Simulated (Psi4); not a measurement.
# MP2/def2-QZVPP (density fitting, core potential, density fitting for correlation, sweep point 6) run of InCl (SMILES [Cl][In])

Aim: the vertical ionisation energy of InCl at MP2/def2-QZVPP (density fitting, core potential, density fitting for correlation, sweep point 6), from 2 runs. Input form: a Python script.

The results are computed with Psi4 1.11.

## 1. The system as given

InCl: 2 atoms, total charge 0, spin state singlet. As SMILES, `[Cl][In]`. The shape comes from GFN2-xTB, which is rough for such elements, and wasn't checked as a minimum.

Bond lengths: Cl1–In2 2.386 Å.

## 2. A single-point energy at MP2/def2-QZVPP (density fitting, core potential, density fitting for correlation, sweep point 6)

File run.py:

```python
import psi4

psi4.set_memory(1600000000)
psi4.set_num_threads(1)
psi4.core.set_output_file('output.dat', False)

geom = psi4.geometry("""
0 1
Cl     0.000000     0.000000     0.000000
In     0.000000     0.000000     2.385660
symmetry c1
""")

psi4.set_options({
    'reference': 'rhf',
    'puream': True,
    'scf_type': 'df',
    'num_frozen_docc': 9,
})

energy_value, wavefunction = psi4.energy('mp2/def2-QZVPP', return_wfn=True)
print(f'total energy {energy_value:.8f} hartree = {energy_value * 27.211386:.5f} eV')
for k, v in sorted(psi4.core.scalar_variables().items()):
    print(f'{k:45s} {v:18.10f}')
```

Run with:

```console
python run.py
```

output.dat, shortened:

```text
[...]
    !!!  WARNING: ECP capability is in beta. Please check occupations closely.  !!!
[...]
  Running in c1 symmetry.
[...]
  Nuclear repulsion =   79.188259940305812
[...]
  Multiplicity = 1
[...]
  Nalpha       = 19
  Nbeta        = 19
[...]
    Number of basis functions: 152
[...]
   @DF-RHF iter   1:  -648.74709494215404   -1.13527e+00   3.03822e-03 ADIIS/DIIS
[...]
   @DF-RHF iter  11:  -648.82521605690840   -1.71667e-11   5.16665e-09 DIIS
[...]
    Orbital Energies [Eh]
    ---------------------
    Doubly Occupied:
       1A   -104.781279     2A    -10.507458     3A     -7.973903
       4A     -7.973257     5A     -7.973257     6A     -5.395999
       7A     -3.651028     8A     -3.651028     9A     -3.645724
      10A     -1.064905    11A     -1.037628    12A     -1.037628
      13A     -1.032048    14A     -1.032048    15A     -0.997207
      16A     -0.506261    17A     -0.427818    18A     -0.427818
      19A     -0.337111
[...]
  @DF-RHF Final Energy:  -648.82521605690840
   => Energetics <=
    Nuclear Repulsion Energy =             79.1882599403058123
    One-Electron Energy =               -1129.1201410904927798
    Two-Electron Energy =                 401.1066650932784796
    Total Energy =                       -648.8252160569084026
[...]
 Multipole Moments:
 ------------------------------------------------------------------------------------
     Multipole            Electronic (a.u.)      Nuclear  (a.u.)        Total (a.u.)
 ------------------------------------------------------------------------------------
 L = 1.  Multiply by 2.5417464519 to convert [e a0] to [Debye]
 Dipole X            :          0.0000004            0.0000000            0.0000004
 Dipole Y            :         -0.0000000            0.0000000           -0.0000000
 Dipole Z            :         37.9592386          -36.6687104            1.2905282
 Magnitude           :                                                    1.2905282
[...]
```

On the terminal:

```text
total energy -649.48804662 hartree = -17673.46994 eV
CURRENT CORRELATION ENERGY                         -0.6628305675
CURRENT ENERGY                                   -649.4880466244
CURRENT REFERENCE ENERGY                         -648.8252160569
CUSTOM SCS-MP2 CORRELATION ENERGY                  -0.6076677367
CUSTOM SCS-MP2 TOTAL ENERGY                      -649.4328837936
DD SOLVATION ENERGY                                 0.0000000000
HF KINETIC ENERGY                                 533.0856122164
HF POTENTIAL ENERGY                             -1181.9108282733
HF TOTAL ENERGY                                  -648.8252160569
HF VIRIAL RATIO                                     2.2171126010
MP2 CORRELATION ENERGY                             -0.6628305675
MP2 DOUBLES ENERGY                                 -0.6628305675
MP2 OPPOSITE-SPIN CORRELATION ENERGY               -0.4462202472
MP2 SAME-SPIN CORRELATION ENERGY                   -0.2166103203
MP2 SINGLES ENERGY                                 -0.0000000000
MP2 TOTAL ENERGY                                 -649.4880466244
NUCLEAR REPULSION ENERGY                           79.1882599403
ONE-ELECTRON ENERGY                             -1129.1201410905
PCM POLARIZATION ENERGY                             0.0000000000
PE ENERGY                                           0.0000000000
SCF ITERATION ENERGY                             -648.8252160569
SCF ITERATIONS                                     11.0000000000
SCF TOTAL ENERGY                                 -648.8252160569
SCS-MP2 CORRELATION ENERGY                         -0.6076677367
SCS-MP2 TOTAL ENERGY                             -649.4328837936
TWO-ELECTRON ENERGY                               401.1066650933
```

Wall time 4.8 s (1 thread of Intel Xeon Platinum 8259CL at 2.50GHz (Skylake/Cascade Lake), shared host); peak memory 0.33 GiB.

## 3. The doublet cation at the same level

File clin.py:

```python
import psi4

psi4.set_memory(1600000000)
psi4.set_num_threads(1)
psi4.core.set_output_file('clin.out', False)

m = psi4.geometry("""
1 2
Cl     0.000000     0.000000     0.000000
In     0.000000     0.000000     2.385660
symmetry c1
""")

psi4.set_options({
    'basis': 'def2-QZVPP',
    'reference': 'uhf',
    'puream': True,
    'scf_type': 'df',
    'num_frozen_docc': 9,
    'maxiter': 150,
})

energy_value, wavefunction = psi4.energy('mp2', return_wfn=True)
print(f'total energy {energy_value:.8f} hartree = {energy_value * 27.211386:.5f} eV')
```

Run with:

```console
python clin.py
```

clin.out, shortened:

```text
[...]
    !!!  WARNING: ECP capability is in beta. Please check occupations closely.  !!!
[...]
  Running in c1 symmetry.
[...]
  Nuclear repulsion =   79.188259940305812
[...]
  Multiplicity = 2
[...]
  Nalpha       = 19
  Nbeta        = 18
[...]
    Number of basis functions: 152
[...]
   @DF-UHF iter   1:  -648.44665728919085   -8.34830e-01   2.51983e-03 DIIS/ADIIS
[...]
   @DF-UHF iter  14:  -648.51381155849094   -3.20597e-11   7.41847e-09 DIIS
[...]
   @S^2 Observed:                7.896695396E-01
[...]
    Orbital Energies [Eh]
    ---------------------
    Alpha Occupied:
       1A   -105.043941     2A    -10.766893     3A     -8.242291
       4A     -8.230550     5A     -8.230550     6A     -5.682490
       7A     -3.936845     8A     -3.936845     9A     -3.932303
      10A     -1.341586    11A     -1.322785    12A     -1.322785
      13A     -1.318028    14A     -1.318028    15A     -1.266228
      16A     -0.770917    17A     -0.664390    18A     -0.664390
      19A     -0.627547
    Alpha Virtual:
      20A     -0.196301    21A     -0.196301    22A     -0.119150
      23A     -0.065632    24A     -0.044903    25A     -0.044903
[...]
  @DF-UHF Final Energy:  -648.51381155849094
   => Energetics <=
    Nuclear Repulsion Energy =             79.1882599403058123
    One-Electron Energy =               -1119.0219965990318087
    Two-Electron Energy =                 391.3199251002349115
    Total Energy =                       -648.5138115584909428
  UHF NO Occupations:
  HONO-2 :   17  A 1.9992018
  HONO-1 :   18  A 1.9816094
[...]
 Multipole Moments:
 ------------------------------------------------------------------------------------
     Multipole            Electronic (a.u.)      Nuclear  (a.u.)        Total (a.u.)
 ------------------------------------------------------------------------------------
 L = 1.  Multiply by 2.5417464519 to convert [e a0] to [Debye]
 Dipole X            :         -0.0000012            0.0000000           -0.0000012
 Dipole Y            :          0.0000002            0.0000000            0.0000002
 Dipole Z            :         38.1523676          -36.6687104            1.4836572
 Magnitude           :                                                    1.4836572
[...]
```

Standard output:

```text
total energy -649.13062761 hartree = -17663.74407 eV
```

Run time: 5.4 s. Hardware: 1 thread of Intel Xeon Platinum 8259CL at 2.50GHz (Skylake/Cascade Lake), shared host; peak memory 0.33 GiB.

## 4. Summary of results

At MP2/def2-QZVPP (density fitting, core potential, density fitting for correlation, sweep point 6), 9 core orbitals frozen:

| quantity | value |
| --- | --- |
| singlet InCl: total energy | -649.48805 Eh |
| singlet InCl: HOMO energy (Hartree–Fock orbitals) | -9.17 eV |
| singlet InCl: LUMO energy (Hartree–Fock orbitals) | 0.38 eV |
| singlet InCl: HOMO–LUMO gap (Hartree–Fock orbitals) | 9.56 eV |
| singlet InCl: correlation energy (9 core orbitals frozen) | -662.8 mEh |
| doublet cation: total energy | -649.13063 Eh |
| doublet cation: HOMO energy (Hartree–Fock orbitals) (highest over α and β) | -17.08 eV |
| doublet cation: LUMO energy (Hartree–Fock orbitals) (lowest over α and β) | -7.80 eV |
| doublet cation: correlation energy (9 core orbitals frozen) | -616.8 mEh |
| doublet cation: ⟨S²⟩ of the reference determinant | 0.790 |
| vertical ionisation energy (to the doublet cation) | 9.726 eV |

What this shows: Removing an electron at fixed nuclei costs 9.73 eV (224 kcal/mol).
